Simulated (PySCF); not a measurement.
# Fr: changing the method

Aim: see what other levels and later steps give for Fr.

Program: PySCF 2.14.0. Level of theory: each script names its method and basis. These are calculated values, not measurements.

4 further runs of the same task are left out: 1 for a known fault of the program, 3 that didn't finish.

### 1 The atom

Fr: 1 atom, charge 0, spin multiplicity 2.

### 2 The base run

Input file input.py:

```python
from pyscf import gto, scf, mp

mol = gto.M(
    atom='Fr 0 0 0',
    basis='crenbl',
    ecp={'Fr': 'crenbl'},
    charge=0,
    spin=1,
    symmetry=True,
    verbose=3,
)
mf = scf.UHF(mol)
mf.kernel()
mp.MP2(mf).kernel()
mf.dip_moment()
print('orbital energies (hartree):', [e[max(0, n-3):n+3].round(4) for e, n in zip(mf.mo_energy, mol.nelec)])
```

On the command line:

```
$ OMP_NUM_THREADS=1 python input.py
```

Its log is not repeated here.

It gives: E(SCF) = -18.941047 Eh, E(MP2) − E(SCF) = -0.12070 Eh, ⟨S²⟩ = 0.751.

### 3 Polarisability

Run 1 changes step after the SCF: mp2 → polarizability.

input.py, as its differences from that of step 2:

```diff
@@ -1,2 +1,3 @@
-from pyscf import gto, scf, mp
+from pyscf import gto, scf
+from pyscf.prop.polarizability import uhf as pol
 
@@ -13,3 +14,4 @@
 mf.kernel()
-mp.MP2(mf).kernel()
+print('polarizability (a.u.)')
+print(pol.Polarizability(mf).polarizability().round(4))
 mf.dip_moment()
```

On the command line:

```
$ OMP_NUM_THREADS=1 python input.py
```

Output:

```text
converged SCF energy = -18.9410465510869  <S^2> = 0.75106686  2S+1 = 2.0010666
polarizability (a.u.)
[[494.2995  -0.      -0.    ]
 [ -0.     494.2995  -0.    ]
 [ -0.      -0.     494.2995]]
Dipole moment(X, Y, Z, Debye):  0.00000,  0.00000,  0.00000
orbital energies (hartree): [array([-0.6233, -0.6233, -0.1322,  0.0248,  0.0248,  0.0248]), array([-0.6214, -0.6214, -0.6214,  0.02  ,  0.0472,  0.0472])]
```

Run time: 0.76 s. Hardware: 1 thread of Intel Xeon Platinum 8488C, shared host.

Result: E(SCF) = -18.941047 Eh (no change), ⟨S²⟩ = 0.751, α(xx, yy, zz) = 494.3, 494.3, 494.3 bohr³.

### 4 B3lyp (UKS)

Run 2 changes functional: none (Hartree–Fock) → b3lyp; SCF type: UHF → UKS; step after the SCF: mp2 → analyze.

input.py, as its differences from that of step 2:

```diff
@@ -1,2 +1,2 @@
-from pyscf import gto, scf, mp
+from pyscf import gto, dft
 
@@ -11,5 +11,5 @@
 )
-mf = scf.UHF(mol)
+mf = dft.UKS(mol, xc='b3lyp')
 mf.kernel()
-mp.MP2(mf).kernel()
+mf.mulliken_pop()
 mf.dip_moment()
```

On the command line:

```
$ OMP_NUM_THREADS=1 python input.py
```

Output:

```text
converged SCF energy = -19.2223341644529  <S^2> = 0.75011982  2S+1 = 2.0001198
 ** Mulliken pop       alpha | beta **
pop of  0 Fr 6s       -1.24405 | -1.14789
pop of  0 Fr 7s        1.90039 | 1.77586
pop of  0 Fr 8s       -0.43255 | -0.40420
pop of  0 Fr 9s        0.81924 | 0.77651
pop of  0 Fr 10s        0.95697 | -0.00028
pop of  0 Fr 6px      -0.13979 | -0.14132
pop of  0 Fr 6py      -0.13979 | -0.14132
pop of  0 Fr 6pz      -0.13979 | -0.14132
pop of  0 Fr 7px       0.60313 | 0.60925
pop of  0 Fr 7py       0.60313 | 0.60925
pop of  0 Fr 7pz       0.60313 | 0.60925
pop of  0 Fr 8px       0.50864 | 0.50767
pop of  0 Fr 8py       0.50864 | 0.50767
pop of  0 Fr 8pz       0.50864 | 0.50767
pop of  0 Fr 9px       0.03440 | 0.03017
pop of  0 Fr 9py       0.03440 | 0.03017
pop of  0 Fr 9pz       0.03440 | 0.03017
pop of  0 Fr 10px      -0.00638 | -0.00578
pop of  0 Fr 10py      -0.00638 | -0.00578
pop of  0 Fr 10pz      -0.00638 | -0.00578
pop of  0 Fr 6dxy      0.00000 | 0.00000
pop of  0 Fr 6dyz      0.00000 | 0.00000
pop of  0 Fr 6dz^2     0.00000 | 0.00000
pop of  0 Fr 6dxz      0.00000 | 0.00000
pop of  0 Fr 6dx2-y2    0.00000 | 0.00000
pop of  0 Fr 7dxy      0.00000 | 0.00000
pop of  0 Fr 7dyz      0.00000 | 0.00000
pop of  0 Fr 7dz^2     0.00000 | 0.00000
pop of  0 Fr 7dxz      0.00000 | 0.00000
pop of  0 Fr 7dx2-y2    0.00000 | 0.00000
pop of  0 Fr 8dxy      0.00000 | 0.00000
pop of  0 Fr 8dyz      0.00000 | 0.00000
pop of  0 Fr 8dz^2     0.00000 | 0.00000
pop of  0 Fr 8dxz      0.00000 | 0.00000
pop of  0 Fr 8dx2-y2    0.00000 | 0.00000
pop of  0 Fr 9dxy      0.00000 | 0.00000
pop of  0 Fr 9dyz      0.00000 | 0.00000
pop of  0 Fr 9dz^2     0.00000 | 0.00000
pop of  0 Fr 9dxz      0.00000 | 0.00000
pop of  0 Fr 9dx2-y2    0.00000 | 0.00000
In total             5.00000 | 4.00000
 ** Mulliken atomic charges   ( Nelec_alpha | Nelec_beta ) **
charge of  0Fr =     -0.00000  (     5.00000      4.00000 )
Dipole moment(X, Y, Z, Debye):  0.00000,  0.00000,  0.00000
orbital energies (hartree): [array([-0.5014, -0.5014, -0.0995, -0.0169, -0.0169, -0.0169]), array([-0.4991, -0.4991, -0.4991, -0.0615, -0.0038, -0.0038])]
```

It took 1.3 s on 1 thread of Intel Xeon Platinum 8488C, shared host.

Result: E(SCF) = -19.222334 Eh, ⟨S²⟩ = 0.750.

### 5 Blyp (UKS)

Run 3 changes functional: none (Hartree–Fock) → blyp; SCF type: UHF → UKS; step after the SCF: mp2 → analyze.

input.py, as its differences from that of step 2:

```diff
@@ -1,2 +1,2 @@
-from pyscf import gto, scf, mp
+from pyscf import gto, dft
 
@@ -11,5 +11,5 @@
 )
-mf = scf.UHF(mol)
+mf = dft.UKS(mol, xc='blyp')
 mf.kernel()
-mp.MP2(mf).kernel()
+mf.mulliken_pop()
 mf.dip_moment()
```

On the command line:

```
$ OMP_NUM_THREADS=1 python input.py
```

Output:

```text
converged SCF energy = -19.1773744668582  <S^2> = 0.75006992  2S+1 = 2.0000699
 ** Mulliken pop       alpha | beta **
pop of  0 Fr 6s       -1.25465 | -1.15994
pop of  0 Fr 7s        1.91506 | 1.79320
pop of  0 Fr 8s       -0.40628 | -0.36804
pop of  0 Fr 9s        0.79199 | 0.73509
pop of  0 Fr 10s        0.95388 | -0.00032
pop of  0 Fr 6px      -0.14079 | -0.14216
pop of  0 Fr 6py      -0.14079 | -0.14216
pop of  0 Fr 6pz      -0.14079 | -0.14216
pop of  0 Fr 7px       0.60514 | 0.61051
pop of  0 Fr 7py       0.60514 | 0.61051
pop of  0 Fr 7pz       0.60514 | 0.61051
pop of  0 Fr 8px       0.50611 | 0.50494
pop of  0 Fr 8py       0.50611 | 0.50494
pop of  0 Fr 8pz       0.50611 | 0.50494
pop of  0 Fr 9px       0.03702 | 0.03330
pop of  0 Fr 9py       0.03702 | 0.03330
pop of  0 Fr 9pz       0.03702 | 0.03330
pop of  0 Fr 10px      -0.00748 | -0.00659
pop of  0 Fr 10py      -0.00748 | -0.00659
pop of  0 Fr 10pz      -0.00748 | -0.00659
pop of  0 Fr 6dxy      0.00000 | 0.00000
pop of  0 Fr 6dyz      0.00000 | 0.00000
pop of  0 Fr 6dz^2     0.00000 | 0.00000
pop of  0 Fr 6dxz      0.00000 | 0.00000
pop of  0 Fr 6dx2-y2    0.00000 | 0.00000
pop of  0 Fr 7dxy      0.00000 | 0.00000
pop of  0 Fr 7dyz      0.00000 | 0.00000
pop of  0 Fr 7dz^2     0.00000 | 0.00000
pop of  0 Fr 7dxz      0.00000 | 0.00000
pop of  0 Fr 7dx2-y2    0.00000 | 0.00000
pop of  0 Fr 8dxy      0.00000 | 0.00000
pop of  0 Fr 8dyz      0.00000 | 0.00000
pop of  0 Fr 8dz^2     0.00000 | 0.00000
pop of  0 Fr 8dxz      0.00000 | 0.00000
pop of  0 Fr 8dx2-y2    0.00000 | 0.00000
pop of  0 Fr 9dxy      0.00000 | 0.00000
pop of  0 Fr 9dyz      0.00000 | 0.00000
pop of  0 Fr 9dz^2     0.00000 | 0.00000
pop of  0 Fr 9dxz      0.00000 | 0.00000
pop of  0 Fr 9dx2-y2    0.00000 | 0.00000
In total             5.00000 | 4.00000
 ** Mulliken atomic charges   ( Nelec_alpha | Nelec_beta ) **
charge of  0Fr =     -0.00000  (     5.00000      4.00000 )
Dipole moment(X, Y, Z, Debye):  0.00000,  0.00000,  0.00000
orbital energies (hartree): [array([-0.4569, -0.4569, -0.0831, -0.0222, -0.0222, -0.0222]), array([-0.4546, -0.4546, -0.4546, -0.0694, -0.0063, -0.0063])]
```

Wall time 1.2 s (1 thread of Intel Xeon Platinum 8488C, shared host); peak memory 0.15 GiB.

Outcome: E(SCF) = -19.177374 Eh, ⟨S²⟩ = 0.750.

### 6 Side by side

```
           run  E(SCF) (hartree)  from base (eV)              after the SCF
          base        -18.941047               0  MP2 correlation -3.284 eV
polarisability        -18.941047          0.0000         mean α 494.3 bohr³
   b3lyp (UKS)        -19.222334  not comparable                        n/a
    blyp (UKS)        -19.177374  not comparable                        n/a
```

Wall time on 1 thread of Intel Xeon Platinum 8488C, shared host, start-up included: base 0.75 s; polarisability 0.76 s; b3lyp (UKS) 1.3 s; blyp (UKS) 1.2 s.

What this shows: A lower total energy from another functional means nothing by itself.
